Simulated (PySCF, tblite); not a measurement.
# C₉H₁₅B: Lewis adducts

What do calculations give for the Lewis adducts of C₉H₁₅B (`C1B2C[C@H]3C[C@@H]1C[C@@H](C2)C3`)?

Programs: tblite 0.8.0 and PySCF 2.14.0, with routines of our own; each step states its level. All values are computed. Atoms count from 0.

## (1) The starting structure

25 atoms, charge 0, multiplicity 1; geometry from: start built from the parent or by distance geometry.

## (2) Optimising the geometry with GFN2-xTB

What the job is given:

```
{"job": {"kind": "relax", "xc": "GFN2-xTB", "basis": "xTB"}, "charge": 0, "multiplicity": 1}
C     -0.283900     1.468900    -1.198100
B     -0.258400    -0.070200    -1.596900
C      1.200500    -0.741700    -1.282000
C      1.350700    -0.593000     0.202700
C      1.283500     0.846700     0.661000
C     -0.060000     1.485400     0.302700
C     -1.110900     0.698100     1.021100
C     -1.121100    -0.758700     0.620000
C     -1.415100    -0.919600    -0.876900
C      0.213900    -1.355000     0.926500
H      0.484900     2.048000    -1.715900
H     -1.320500     1.874800    -1.405600
H      1.979400    -0.260400    -1.836200
H      1.106800    -1.803600    -1.536800
H      2.325400    -1.044400     0.502100
H      1.408500     0.855000     1.768700
H      2.115900     1.401900     0.171600
H     -0.021800     2.530500     0.679000
H     -2.123800     1.155700     0.952100
H     -0.812200     0.700700     2.119800
H     -1.912300    -1.301000     1.218000
H     -2.420100    -0.525900    -1.154600
H     -1.234400    -1.949000    -1.123400
H      0.370500    -1.282900     2.006200
H      0.232600    -2.412000     0.593300
```

Run with:

```bash
$ OMP_NUM_THREADS=1 python redox_run.py task.json out
```

This one command runs all jobs of the session in turn.

What it wrote:

```text
step      E/eV     max force
  0    -766.01985    2.697
  1    -766.40973    1.714
  2    -766.52684    0.840
  3    -766.58749    0.605
  4    -766.63149    0.488
  5    -766.65302    0.446
  6    -766.66812    0.339
  7    -766.67887    0.230
  8    -766.68666    0.200
  9    -766.69196    0.135
 10    -766.69610    0.129
 11    -766.70041    0.159
 12    -766.70634    0.209
 13    -766.71353    0.202
 14    -766.71937    0.129
 15    -766.72226    0.080
 16    -766.72352    0.079
 17    -766.72452    0.068
 18    -766.72539    0.060
 19    -766.72588    0.038
 20    -766.72611    0.030
 21    -766.72625    0.020
 22    -766.72636    0.022
 23    -766.72644    0.022
 24    -766.72649    0.018
 25    -766.72652    0.013
 26    -766.72654    0.012
 27    -766.72657    0.011
 28    -766.72659    0.015
 29    -766.72663    0.017
 30    -766.72667    0.017
 31    -766.72671    0.013
 32    -766.72673    0.009
```

The steps of the relaxation:

| step | energy from step 0 (eV) | largest force (eV/Å) |
| --- | --- | --- |
| 0 | 0.0000 | 2.6971 |
| 1 | -0.3899 | 1.7145 |
| 2 | -0.5070 | 0.8399 |
| 3 | -0.5676 | 0.6054 |
| 4 | -0.6116 | 0.4879 |
| 5 | -0.6332 | 0.4464 |
| 6 | -0.6483 | 0.3388 |
| 7 | -0.6590 | 0.2297 |
| 8 | -0.6668 | 0.2000 |
| 9 | -0.6721 | 0.1349 |
| 10 | -0.6762 | 0.1288 |
| 11 | -0.6806 | 0.1585 |
| 12 | -0.6865 | 0.2091 |
| 13 | -0.6937 | 0.2022 |
| 14 | -0.6995 | 0.1295 |
| 15 | -0.7024 | 0.0805 |
| 16 | -0.7037 | 0.0790 |
| 17 | -0.7047 | 0.0681 |
| 18 | -0.7055 | 0.0601 |
| 19 | -0.7060 | 0.0384 |
| 20 | -0.7063 | 0.0297 |
| 21 | -0.7064 | 0.0202 |
| 22 | -0.7065 | 0.0220 |
| 23 | -0.7066 | 0.0216 |
| 24 | -0.7066 | 0.0184 |
| 25 | -0.7067 | 0.0132 |
| 26 | -0.7067 | 0.0121 |
| 27 | -0.7067 | 0.0112 |
| 28 | -0.7067 | 0.0146 |
| 29 | -0.7068 | 0.0175 |
| 30 | -0.7068 | 0.0170 |
| 31 | -0.7069 | 0.0126 |
| 32 | -0.7069 | 0.0093 |

Distances of close pairs at the start and the end, largest changes first:

| bond | before (Å) | after (Å) | change (Å) |
| --- | --- | --- | --- |
| B1–C2 | 1.637 | 1.569 | -0.068 |
| C2–C3 | 1.500 | 1.553 | +0.053 |
| C6–H19 | 1.139 | 1.093 | -0.045 |
| C0–H11 | 1.132 | 1.091 | -0.042 |
| B1–C8 | 1.606 | 1.569 | -0.036 |
| C7–C9 | 1.494 | 1.530 | +0.036 |
| C0–C5 | 1.517 | 1.552 | +0.035 |
| C7–H20 | 1.130 | 1.097 | -0.033 |

The end geometry stands in the next job.

## (3) Vibrational analysis with GFN2-xTB

What the job is given:

```
{"job": {"kind": "ir", "xc": "GFN2-xTB", "basis": "xTB"}, "charge": 0, "multiplicity": 1}
C     -0.294978     1.468017    -1.205096
B     -0.233368    -0.080399    -1.450956
C      1.182106    -0.744227    -1.317711
C      1.355619    -0.622000     0.220374
C      1.319071     0.849364     0.636315
C     -0.042178     1.474448     0.326659
C     -1.143494     0.691815     1.043367
C     -1.127972    -0.780535     0.629442
C     -1.438059    -0.912054    -0.886106
C      0.242170    -1.386404     0.938487
H      0.479208     2.064771    -1.688527
H     -1.254230     1.948070    -1.402183
H      2.007099    -0.222602    -1.804321
H      1.248727    -1.797304    -1.593259
H      2.324533    -1.049682     0.506846
H      1.521889     0.930428     1.707662
H      2.102864     1.399247     0.110402
H     -0.049178     2.510816     0.686380
H     -2.117000     1.129678     0.810181
H     -0.997481     0.766597     2.124381
H     -1.894049    -1.320273     1.200056
H     -2.433293    -0.508294    -1.074928
H     -1.457169    -1.970637    -1.147117
H      0.418632    -1.356056     2.017216
H      0.258662    -2.434493     0.630704
```

What it wrote:

```text
mode    cm-1     km/mol
  1     285.0      0.16
  2     285.2      0.16
  3     298.9      0.00
  4     343.3      0.48
  5     343.5      0.47
  6     403.0      0.08
  7     403.3      0.07
  8     427.3      0.30
  9     582.8      2.27
 10     582.9      2.25
 11     591.2     27.32
 12     742.3     13.24
 13     806.4      0.55
 14     836.7      0.00
 15     858.3      0.00
 16     858.5      0.01
 17     872.1      0.06
 18     872.2      0.05
 19     898.7     31.58
 20     947.0      3.52
 21     947.1      3.59
 22     968.8      1.54
 23     980.6      0.05
 24     980.7      0.06
 25    1047.2      9.88
 26    1047.3      9.98
 27    1053.3      0.01
 28    1103.5      0.01
 29    1110.2      3.20
 30    1132.1     27.85
 31    1132.2     27.88
 32    1159.4      0.01
 33    1167.6      2.90
 34    1167.7      2.91
 35    1203.7     48.40
 36    1203.9     48.95
 37    1231.4     76.73
 38    1244.4      5.69
 39    1244.5      5.70
 40    1286.7      0.01
 41    1315.5     17.71
 42    1315.5     17.68
 43    1322.5      5.15
 44    1335.5      0.00
 45    1344.0      0.47
 46    1344.1      0.43
 47    1355.1      0.86
 48    1355.2      0.91
 49    1483.9      0.03
 50    1484.2      0.04
 51    1496.8      0.45
 52    1505.0      1.74
 53    1505.3      1.77
 54    1519.9      1.21
 55    2896.2     97.00
 56    2896.8     83.42
 57    2898.2     37.89
 58    2952.2      3.60
 59    2952.6      3.52
 60    2960.3    132.37
 61    2972.2     41.64
 62    2973.2     34.87
 63    2975.1     38.30
 64    2976.5      1.08
 65    2983.0    110.68
 66    2983.6    104.72
 67    2996.0    120.17
 68    2996.8    112.12
 69    2998.8     67.56
ZPE 590.625  H(298)-E 612.690  G(298)-E 511.549 kJ/mol  S 339.23 J/(mol K)
```

Which atoms move in the most intense modes:

| cm⁻¹ | km/mol | atoms |
| --- | --- | --- |
| 1231 | 76.7 |  |
| 2896 | 97.0 | H20 52 %, H14 40 % |
| 2897 | 83.4 | H14 41 %, H20 30 %, H17 21 % |
| 2960 | 132.4 | H15 22 %, H23 18 %, H19 17 %, H18 13 % |
| 2983 | 110.7 | H13 24 %, H12 23 %, H11 22 % |
| 2984 | 104.7 | H22 29 %, H21 26 %, H10 17 % |
| 2996 | 120.2 | H13 35 %, H12 25 %, H11 19 %, H10 13 % |
| 2997 | 112.1 | H10 31 %, H11 17 %, H22 15 %, H12 14 % |

## (4) Optimising the geometry at PBE0-D3(BJ)/ma-def2-SVP

Settings changed since step 3:

```diff
@@ -1,2 +1,2 @@
-{"job": {"kind": "ir", "xc": "GFN2-xTB", "basis": "xTB"}, "charge": 0, "multiplicity": 1}
+{"job": {"xc": "PBE0", "basis": "ma-def2-SVP", "d3": "d3bj", "grid": 1, "kind": "geom"}, "charge": 0, "multiplicity": 1}
 C     -0.294978     1.468017    -1.205096
```

What it wrote:

```text
step   0  E = -376.16944184  max force = 0.007578
step   1  E = -376.17120093  max force = 0.002529
step   2  E = -376.17124344  max force = 0.000591
step   3  E = -376.17124206  max force = 0.000079
optimisation converged
```

Wall time 2.4 min (1 thread of Intel Xeon Platinum 8488C, shared host); peak memory 1.6 GiB.

Along the way:

| step | energy from step 0 (eV) | largest force component (eV/Å) |
| --- | --- | --- |
| 0 | 0.0000 | 0.3897 |
| 1 | -0.0479 | 0.1300 |
| 2 | -0.0490 | 0.0304 |
| 3 | -0.0490 | 0.0041 |

Distances of close pairs at the start and the end, largest changes first:

| bond | before (Å) | after (Å) | change (Å) |
| --- | --- | --- | --- |
| C0–C5 | 1.552 | 1.565 | +0.013 |
| C2–C3 | 1.553 | 1.565 | +0.013 |
| C7–C8 | 1.553 | 1.565 | +0.012 |
| C8–H22 | 1.090 | 1.102 | +0.011 |
| C8–H21 | 1.090 | 1.102 | +0.011 |
| C0–H10 | 1.090 | 1.102 | +0.011 |
| C2–H13 | 1.091 | 1.102 | +0.011 |
| C2–H12 | 1.091 | 1.102 | +0.011 |

The next job starts from the end point, and lists it.

| at the end point | value |
| --- | --- |
| point group (found at 0.08 Å tolerance) | C3v |
| rotational constants (GHz, main isotopes) | 1.741, 1.740, 1.615 |
| dipole moment (D) | 0.61 |

## (5) Single point (C9H15B): wB97X-D3(BJ)/ma-def2-SVP

Geometry: PBE0-D3(BJ)/ma-def2-SVP.

What the job is given:

```
{"job": {"kind": "sp", "xc": "wB97X", "basis": "ma-def2-SVP", "d3": "d3bj", "grid": 2}, "charge": 0, "multiplicity": 1}
C     -0.309762     1.468271    -1.213502
B     -0.242316    -0.082895    -1.429707
C      1.175854    -0.744212    -1.333051
C      1.365522    -0.618504     0.215527
C      1.324880     0.857582     0.632019
C     -0.044103     1.480760     0.329049
C     -1.139250     0.691100     1.058033
C     -1.123513    -0.786583     0.645776
C     -1.447385    -0.921171    -0.879443
C      0.256192    -1.387377     0.945199
H      0.474850     2.050462    -1.722271
H     -1.287773     1.931887    -1.418375
H      1.986292    -0.200867    -1.844398
H      1.221750    -1.806702    -1.620221
H      2.344701    -1.046029     0.492841
H      1.537351     0.941814     1.711803
H      2.117775     1.418290     0.108695
H     -0.053001     2.525422     0.685504
H     -2.127407     1.131499     0.842142
H     -0.987972     0.771184     2.148377
H     -1.889192    -1.332105     1.224181
H     -2.445276    -0.499203    -1.078316
H     -1.448072    -1.986753    -1.158642
H      0.442162    -1.359533     2.032765
H      0.276491    -2.449468     0.647597
```

What it wrote:

```text
coarse grid: 20160 points
cycle   1  E = -376.7565405143  dE =  2.136e+00  |g| = 3.293e-01  |ddm| = 1.369e+01
cycle   2  E = -376.7882483019  dE = -3.171e-02  |g| = 1.646e-01  |ddm| = 2.559e+00
cycle   3  E = -376.7947921523  dE = -6.544e-03  |g| = 5.249e-02  |ddm| = 7.786e-01
cycle   4  E = -376.7956158025  dE = -8.237e-04  |g| = 1.044e-02  |ddm| = 6.832e-01
cycle   5  E = -376.7956446534  dE = -2.885e-05  |g| = 3.447e-03  |ddm| = 6.347e-02
cycle   6  E = -376.7956486070  dE = -3.954e-06  |g| = 8.357e-04  |ddm| = 2.989e-02
final grid: 192664 points
cycle   7  E = -376.8406934879  dE = -4.019e-05  |g| = 2.950e-03  |ddm| = 3.049e-01
cycle   8  E = -376.8406948199  dE = -1.332e-06  |g| = 2.321e-03  |ddm| = 7.347e-02
cycle   9  E = -376.8406961077  dE = -1.288e-06  |g| = 3.143e-04  |ddm| = 1.055e-02
cycle  10  E = -376.8406961391  dE = -3.145e-08  |g| = 1.258e-04  |ddm| = 8.484e-03
cycle  11  E = -376.8406961434  dE = -4.228e-09  |g| = 2.384e-05  |ddm| = 1.024e-03
converged SCF energy = -376.8406961434
```

It took 39 s on 1 thread of Intel Xeon Platinum 8488C, shared host; peak memory 1.3 GiB.

## (6) Geometry optimisation with GFN2-xTB

This step treats C9H16B−, `C1[BH-]2C[C@H]3C[C@@H]1C[C@@H](C2)C3`.

What the job is given:

```
{"job": {"kind": "relax", "xc": "GFN2-xTB", "basis": "xTB"}, "charge": -1, "multiplicity": 1}
C     -0.293500     1.462200    -1.218800
B     -0.253000    -0.074200    -1.452700
C      1.193300    -0.751800    -1.329900
C      1.363000    -0.603900     0.194900
C      1.321700     0.853700     0.643400
C     -0.055100     1.479000     0.320300
C     -1.138800     0.696900     1.047000
C     -1.112100    -0.777600     0.650800
C     -1.438400    -0.928000    -0.880700
C      0.246800    -1.390100     0.950500
H      0.467900     2.046500    -1.729100
H     -1.296200     1.925200    -1.418500
H      1.975100    -0.198500    -1.827800
H      1.229200    -1.808600    -1.629100
H      2.337200    -1.029100     0.493300
H      1.531000     0.943700     1.732800
H      2.119000     1.424500     0.111700
H     -0.056500     2.514000     0.682000
H     -2.129500     1.137400     0.850500
H     -0.978700     0.774000     2.157200
H     -1.896700    -1.319600     1.229300
H     -2.448300    -0.494300    -1.079100
H     -1.436800    -1.971600    -1.136800
H      0.428200    -1.374000     2.027700
H      0.278100    -2.440700     0.650800
H     -0.489300    -0.025300    -2.616600
```

What it wrote:

```text
step      E/eV     max force
  0    -785.22601    5.230
  1    -785.85684    2.536
  2    -786.13861    2.191
  3    -786.31384    1.185
  4    -786.40592    0.635
  5    -786.44104    0.283
  6    -786.45876    0.276
  7    -786.46917    0.219
  8    -786.47545    0.149
  9    -786.47789    0.101
 10    -786.47923    0.095
 11    -786.48046    0.091
 12    -786.48146    0.062
 13    -786.48204    0.039
 14    -786.48229    0.035
 15    -786.48241    0.022
 16    -786.48247    0.014
 17    -786.48250    0.015
 18    -786.48253    0.014
 19    -786.48256    0.010
```

Along the way:

| step | energy from step 0 (eV) | largest force (eV/Å) |
| --- | --- | --- |
| 0 | 0.0000 | 5.2304 |
| 1 | -0.6308 | 2.5361 |
| 2 | -0.9126 | 2.1912 |
| 3 | -1.0878 | 1.1850 |
| 4 | -1.1799 | 0.6349 |
| 5 | -1.2150 | 0.2830 |
| 6 | -1.2328 | 0.2759 |
| 7 | -1.2432 | 0.2190 |
| 8 | -1.2494 | 0.1494 |
| 9 | -1.2519 | 0.1014 |
| 10 | -1.2532 | 0.0951 |
| 11 | -1.2545 | 0.0915 |
| 12 | -1.2554 | 0.0624 |
| 13 | -1.2560 | 0.0386 |
| 14 | -1.2563 | 0.0345 |
| 15 | -1.2564 | 0.0219 |
| 16 | -1.2565 | 0.0143 |
| 17 | -1.2565 | 0.0152 |
| 18 | -1.2565 | 0.0136 |
| 19 | -1.2566 | 0.0099 |

Distances of close pairs at the start and the end, largest changes first:

| bond | before (Å) | after (Å) | change (Å) |
| --- | --- | --- | --- |
| C0–B1 | 1.555 | 1.645 | +0.090 |
| B1–C8 | 1.569 | 1.645 | +0.076 |
| C7–C8 | 1.573 | 1.527 | -0.046 |
| B1–C2 | 1.602 | 1.645 | +0.043 |
| C3–C9 | 1.560 | 1.528 | -0.033 |
| C0–C5 | 1.558 | 1.527 | -0.031 |
| B1–H25 | 1.189 | 1.219 | +0.030 |
| C0–H11 | 1.122 | 1.098 | -0.024 |

The next job starts from the end point, and lists it.

## (7) Vibrational analysis with GFN2-xTB

What the job is given:

```
{"job": {"kind": "ir", "xc": "GFN2-xTB", "basis": "xTB"}, "charge": -1, "multiplicity": 1}
C     -0.304774     1.467040    -1.167360
B     -0.294641    -0.085966    -1.709322
C      1.163753    -0.724693    -1.296114
C      1.353986    -0.609378     0.214343
C      1.317360     0.856348     0.644056
C     -0.044117     1.477818     0.336753
C     -1.131431     0.692424     1.068195
C     -1.118371    -0.775451     0.644387
C     -1.430964    -0.902360    -0.844484
C      0.253812    -1.374639     0.948098
H      0.461664     2.082636    -1.657160
H     -1.263844     1.967455    -1.357130
H      1.998883    -0.211466    -1.791501
H      1.248193    -1.783178    -1.576757
H      2.331615    -1.033984     0.519112
H      1.526123     0.932700     1.721680
H      2.099518     1.411342     0.115329
H     -0.045691     2.515356     0.727186
H     -2.110386     1.128559     0.842850
H     -0.976794     0.766862     2.155028
H     -1.872941    -1.315871     1.250537
H     -2.445040    -0.519789    -1.021427
H     -1.459478    -1.969564    -1.102400
H      0.441081    -1.346643     2.031964
H      0.269671    -2.424426     0.636467
H     -0.499573    -0.151249    -2.909069
```

What it wrote:

```text
mode    cm-1     km/mol
  1     265.9      0.78
  2     266.5      0.74
  3     302.3      0.00
  4     368.3      0.54
  5     368.4      0.55
  6     397.7      0.00
  7     398.4      0.00
  8     411.1      0.97
  9     587.7      0.82
 10     607.5      0.07
 11     607.6      0.07
 12     737.0      2.56
 13     781.0      0.00
 14     796.1      0.31
 15     796.5      0.31
 16     821.2      0.94
 17     860.1      1.21
 18     860.6      1.20
 19     901.7      0.11
 20     902.0      0.09
 21     939.0      7.26
 22     955.1      0.21
 23     955.3      0.22
 24     987.5      0.58
 25    1024.8      1.60
 26    1024.8      1.52
 27    1063.2     42.68
 28    1063.3     42.70
 29    1079.1      0.01
 30    1113.2     62.33
 31    1113.3     62.00
 32    1121.0      0.01
 33    1132.8      1.39
 34    1167.4      0.00
 35    1184.8     51.13
 36    1185.2     51.24
 37    1207.5     11.65
 38    1207.7     11.43
 39    1277.2     17.22
 40    1283.4      5.51
 41    1283.5      5.53
 42    1307.3      0.00
 43    1328.5      1.19
 44    1328.6      1.21
 45    1352.0     28.18
 46    1354.9      0.05
 47    1363.7      9.03
 48    1363.8      9.19
 49    1374.0      8.32
 50    1374.2      8.38
 51    1492.4      2.80
 52    1492.5      2.90
 53    1505.0      7.05
 54    1529.3      4.35
 55    1529.4      4.38
 56    1539.7      8.97
 57    2181.8    612.74
 58    2739.0    302.25
 59    2739.2    300.23
 60    2743.2    109.56
 61    2851.1     16.75
 62    2851.2     16.39
 63    2860.8      0.13
 64    2866.5    569.93
 65    2872.9    198.02
 66    2873.3    194.60
 67    2899.6    215.34
 68    2900.1    211.98
 69    2907.5    137.81
 70    2928.0    267.28
 71    2928.3    266.34
 72    2931.3      3.57
ZPE 608.395  H(298)-E 630.719  G(298)-E 529.062 kJ/mol  S 340.96 J/(mol K)
```

The strongest bands and the atoms that carry them (share of the mass-weighted mode):

| cm⁻¹ | km/mol | atoms |
| --- | --- | --- |
| 2182 | 612.7 | H25 93 % |
| 2739 | 302.2 | H17 60 %, H14 29 % |
| 2739 | 300.2 | H20 55 %, H14 33 % |
| 2866 | 569.9 | H23 30 %, H19 30 %, H15 29 % |
| 2900 | 215.3 | H11 27 %, H13 24 %, H10 23 %, H12 20 % |
| 2900 | 212.0 | H21 30 %, H22 28 %, H12 12 % |
| 2928 | 267.3 | H24 62 %, H16 16 %, H18 11 % |
| 2928 | 266.3 | H18 46 %, H16 43 % |

## (8) Geometry optimisation at PBE0-D3(BJ)/ma-def2-SVP

This step treats C₉H₁₆B−, `C1[BH-]2C[C@H]3C[C@@H]1C[C@@H](C2)C3`.

Settings changed since step 7:

```diff
@@ -1,2 +1,2 @@
-{"job": {"kind": "ir", "xc": "GFN2-xTB", "basis": "xTB"}, "charge": -1, "multiplicity": 1}
+{"job": {"xc": "PBE0", "basis": "ma-def2-SVP", "d3": "d3bj", "grid": 1, "kind": "geom"}, "charge": -1, "multiplicity": 1}
 C     -0.304774     1.467040    -1.167360
```

What it wrote:

```text
step   0  E = -376.80788124  max force = 0.013427
step   1  E = -376.80971086  max force = 0.002514
step   2  E = -376.80974749  max force = 0.000182
step   3  E = -376.80974758  max force = 0.000045
optimisation converged
```

Run time: 2.6 min. Hardware: 1 thread of Intel Xeon Platinum 8488C, shared host; peak memory 1.6 GiB.

Step by step:

| step | energy from step 0 (eV) | largest force component (eV/Å) |
| --- | --- | --- |
| 0 | 0.0000 | 0.6904 |
| 1 | -0.0498 | 0.1293 |
| 2 | -0.0508 | 0.0094 |
| 3 | -0.0508 | 0.0023 |

Close pairs (by a distance rule), those that changed most:

| bond | before (Å) | after (Å) | change (Å) |
| --- | --- | --- | --- |
| B1–H25 | 1.219 | 1.255 | +0.037 |
| C8–H21 | 1.098 | 1.110 | +0.012 |
| C2–H12 | 1.098 | 1.110 | +0.012 |
| C2–H13 | 1.098 | 1.110 | +0.011 |
| C8–H22 | 1.098 | 1.110 | +0.011 |
| C0–H11 | 1.098 | 1.110 | +0.011 |
| C0–H10 | 1.098 | 1.110 | +0.011 |
| C6–H18 | 1.095 | 1.106 | +0.011 |

The end geometry stands in the next job.

| at the end point | value |
| --- | --- |
| point group (found at 0.08 Å tolerance) | C3v |
| rotational constants (GHz, main isotopes) | 1.651, 1.651, 1.621 |

## (9) Single point (C₉H₁₆B−): wB97X-D3(BJ)/ma-def2-SVP

Geometry: PBE0-D3(BJ)/ma-def2-SVP.

What the job is given:

```
{"job": {"kind": "sp", "xc": "wB97X", "basis": "ma-def2-SVP", "d3": "d3bj", "grid": 2}, "charge": -1, "multiplicity": 1}
C     -0.308158     1.477819    -1.164237
B     -0.293280    -0.079122    -1.708528
C      1.171317    -0.720689    -1.302683
C      1.366133    -0.613133     0.215887
C      1.318898     0.856935     0.653365
C     -0.047050     1.486272     0.348190
C     -1.133687     0.685023     1.077761
C     -1.125282    -0.787527     0.646605
C     -1.436852    -0.903004    -0.851681
C      0.257341    -1.381369     0.947370
H      0.463541     2.094398    -1.670086
H     -1.280398     1.972573    -1.368134
H      2.003881    -0.194987    -1.814685
H      1.247570    -1.785997    -1.604305
H      2.343982    -1.035264     0.532770
H      1.532831     0.932355     1.738940
H      2.112444     1.423967     0.132084
H     -0.048887     2.519709     0.756551
H     -2.124940     1.127326     0.866044
H     -0.979636     0.755647     2.173776
H     -1.874386    -1.330745     1.261861
H     -2.455376    -0.506135    -1.043119
H     -1.465530    -1.975603    -1.135147
H      0.444791    -1.360467     2.040263
H      0.278730    -2.443699     0.640677
H     -0.502786    -0.142348    -2.944691
```

What it wrote:

```text
coarse grid: 20784 points
cycle   1  E = -377.3464864021  dE =  1.917e+00  |g| = 5.277e-01  |ddm| = 1.334e+01
cycle   2  E = -377.3860927605  dE = -3.961e-02  |g| = 4.578e-01  |ddm| = 7.066e+00
cycle   3  E = -377.4397435254  dE = -5.365e-02  |g| = 5.769e-02  |ddm| = 4.525e+00
cycle   4  E = -377.4405990101  dE = -8.555e-04  |g| = 2.695e-02  |ddm| = 1.056e+00
cycle   5  E = -377.4407902295  dE = -1.912e-04  |g| = 4.483e-03  |ddm| = 1.637e-01
cycle   6  E = -377.4407960247  dE = -5.795e-06  |g| = 1.027e-03  |ddm| = 4.359e-02
final grid: 198032 points
cycle   7  E = -377.4865983359  dE = -4.711e-05  |g| = 3.328e-03  |ddm| = 3.981e-01
cycle   8  E = -377.4865995348  dE = -1.199e-06  |g| = 2.971e-03  |ddm| = 7.362e-02
cycle   9  E = -377.4866016932  dE = -2.158e-06  |g| = 3.133e-04  |ddm| = 1.773e-02
cycle  10  E = -377.4866017255  dE = -3.232e-08  |g| = 1.220e-04  |ddm| = 1.189e-02
cycle  11  E = -377.4866017297  dE = -4.182e-09  |g| = 2.635e-05  |ddm| = 9.284e-04
converged SCF energy = -377.4866017297
```

Wall time 37 s (1 thread of Intel Xeon Platinum 8488C, shared host); peak memory 1.3 GiB.

(Continued in part 2 of 3.)
